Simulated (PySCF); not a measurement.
# GaBH3ClO (SMILES O[B](Cl)[GaH2]) at 6 levels

Aim: a comparison of 6 runs (BLYP/6-31G*, PBE/6-31G*, SVWN5/6-31G*, TPSS/6-31G*, revPBE/6-31G*, CCSD(T)/6-31G*) of GaBH3ClO. 

The calculation is run with PySCF 2.14.0.

1 further run of the same task is left out (set aside as unsound or not needed).

## 1. Starting point

GaBH3ClO: 7 atoms, total charge 0, spin state singlet. SMILES: `O[B](Cl)[GaH2]`. The B2–Cl3 distance was set to 2.325 Å, away from the relaxed value.

Bond lengths: O1–B2 1.344 Å, B2–Ga4 2.095 Å, O1–H5 0.965 Å, Ga4–H6 1.572 Å, Ga4–H7 1.572 Å. Angles: O1–B2–Ga4 123.4°, B2–O1–H5 114.1°, B2–Ga4–H6 121.3°, B2–Ga4–H7 121.3°, H6–Ga4–H7 117.4°. A long bond or contact: B2–Cl3 2.325 Å.

## 2. The energy at BLYP/6-31G(d) (spherical functions) (run 1)

The input, start.xyz:

```xyz
7
BClGaH3O
O     -1.124769    -0.907711     1.253619
B     -0.311169    -0.343511     0.344419
Cl     0.899000    -1.736200    -1.070500
Ga    -0.076869     1.727589     0.135719
H     -1.130169    -1.872911     1.232419
H     -0.970569     2.553889    -0.859581
H      1.038731     2.507289     0.923019
```

The input, job.py:

```python
from pyscf import gto, dft

molecule = gto.M(
    atom='start.xyz',
    basis='6-31g*',
    verbose=3,
    max_memory=1860,
    charge=0,
)

mf = dft.RKS(molecule, xc='blyp')
mf.conv_tol = 1e-10
mf.grids.level = 5
mf.kernel()
if not mf.converged:
    mf = mf.newton().run(mf.mo_coeff, mf.mo_occ)

etot = mf.e_tot
print('E = %.10f Eh' % etot)
```

On the command line:

```sh
$ OMP_NUM_THREADS=1 python job.py
```

Output:

```text
converged SCF energy = -2486.6866665825
E = -2486.6866665825 Eh
```

Run time: 19 s. Hardware: 1 thread of Arm Neoverse V2, shared host; peak memory 0.44 GiB.

## 3. A single-point energy at PBE/6-31G(d) (spherical functions) (run 2)

The input, job.py:

```python
from pyscf import gto, dft

mol = gto.M(
    atom=[
    ('O', (-1.124769, -0.907711, 1.253619)),
    ('B', (-0.311169, -0.343511, 0.344419)),
    ('Cl', (0.899000, -1.736200, -1.070500)),
    ('Ga', (-0.076869, 1.727589, 0.135719)),
    ('H', (-1.130169, -1.872911, 1.232419)),
    ('H', (-0.970569, 2.553889, -0.859581)),
    ('H', (1.038731, 2.507289, 0.923019)),
],
    verbose=3,
    basis='6-31g*',
    spin=0,
    max_memory=1860,
)

mf = dft.RKS(mol)
mf.xc = 'pbe'
mf.grids.level = 5
mf.conv_tol = 1e-10
mf.kernel()
if not mf.converged:
    mf = mf.newton().run(mf.mo_coeff, mf.mo_occ)

e_final = mf.e_tot
print(f'total energy: {e_final:.8f} hartree')
```

On the command line:

```sh
$ OMP_NUM_THREADS=1 python job.py
```

Output:

```text
converged SCF energy = -2486.04452519736
total energy: -2486.04452520 hartree
```

Run time: 19 s. Hardware: 1 thread of Arm Neoverse V2, shared host; peak memory 0.44 GiB.

Runs 3 to 5 aren't shown in full; the table further down has their settings and results.

## 4. The energy at CCSD(T)/6-31G(d) (spherical functions) (run 6)

The input, calc.py:

```python
from pyscf import gto, cc

molecule = gto.M(
    atom='''
O       -1.124769      -0.907711       1.253619
B       -0.311169      -0.343511       0.344419
Cl       0.899000      -1.736200      -1.070500
Ga      -0.076869       1.727589       0.135719
H       -1.130169      -1.872911       1.232419
H       -0.970569       2.553889      -0.859581
H        1.038731       2.507289       0.923019
''',
    basis='6-31g*',
    verbose=4,
    charge=0,
    spin=0,
    max_memory=1860,
)

hf = molecule.RHF()
hf.conv_tol = 1e-10
hf.kernel()
if not hf.converged:
    hf = hf.newton().run(hf.mo_coeff, hf.mo_occ)

mycc = cc.CCSD(hf, frozen=16)
mycc.kernel()
e_t = mycc.ccsd_t()
e_final = mycc.e_tot + e_t
print('E(%s) = %.9f' % ('CCSD(T)', e_final))
```

On the command line:

```sh
$ OMP_NUM_THREADS=1 python calc.py
```

Output:

```text
PySCF version 2.14.0

[... 65 lines left out ...]
converged SCF energy = -2483.75698085968
[... 12 lines left out ...]
Init t2, MP2 energy = -2484.3690855896  E_corr(MP2) -0.612104729920248
[... 14 lines left out ...]
CCSD converged
[... 2 lines left out ...]
E(CCSD(T)) = -2484.404249919
```

Wall time 27 s (1 thread of Arm Neoverse V2, shared host); peak memory 0.35 GiB.

## 5. All runs side by side

```
run                                 level  integration grid  frozen core orbitals   energy (Eh)  dipole moment (D) of the reference  HOMO energy (eV)  LUMO energy (eV)  wall time
  1     BLYP/6-31G* (spherical functions)                 5                     –  -2486.686667                                3.32             -6.39             -3.05       19 s
  2      PBE/6-31G* (spherical functions)                 5                     –  -2486.044525                                3.35             -6.59             -3.14       19 s
  3    SVWN5/6-31G* (spherical functions)                 5                     –  -2481.303969                                3.27             -6.72             -3.38       11 s
  4     TPSS/6-31G* (spherical functions)                 5                     –  -2486.679351                                3.44             -6.69             -3.00       35 s
  5   revPBE/6-31G* (spherical functions)                 5                     –  -2486.395907                                3.38             -6.54             -3.04       19 s
  6  CCSD(T)/6-31G* (spherical functions)                 –                    16  -2484.404250                                3.96            -10.80              0.41       27 s
```

## 6. Outcome

| quantity | value |
| --- | --- |
| run 6: total energy | -2484.40425 Eh |
| run 6: dipole moment (Hartree–Fock density) | 3.96 D |
| run 6: HOMO energy (Hartree–Fock orbitals) | -10.80 eV |
| run 6: LUMO energy (Hartree–Fock orbitals) | 0.41 eV |
| run 6: HOMO–LUMO gap (Hartree–Fock orbitals) | 11.21 eV |
| run 6: correlation energy (16 core orbitals frozen) | -647.3 mEh |
| run 6: (T) correction | -16.90 mEh |
| run 6: T1 diagnostic | 0.016 |

**Reading.** Over runs 1, 2, 3, 4, 5 the dipole moment (its size) runs from 3.27 D (SVWN5/6-31G*) to 3.44 D (TPSS/6-31G*). Over runs 1, 2, 3, 4, 5 the HOMO–LUMO gap runs from 3.33 eV (SVWN5/6-31G*) to 3.69 eV (TPSS/6-31G*). Totals of different functionals can't be ranked against each other. All runs together took 2.2 min, the longest 35 s.
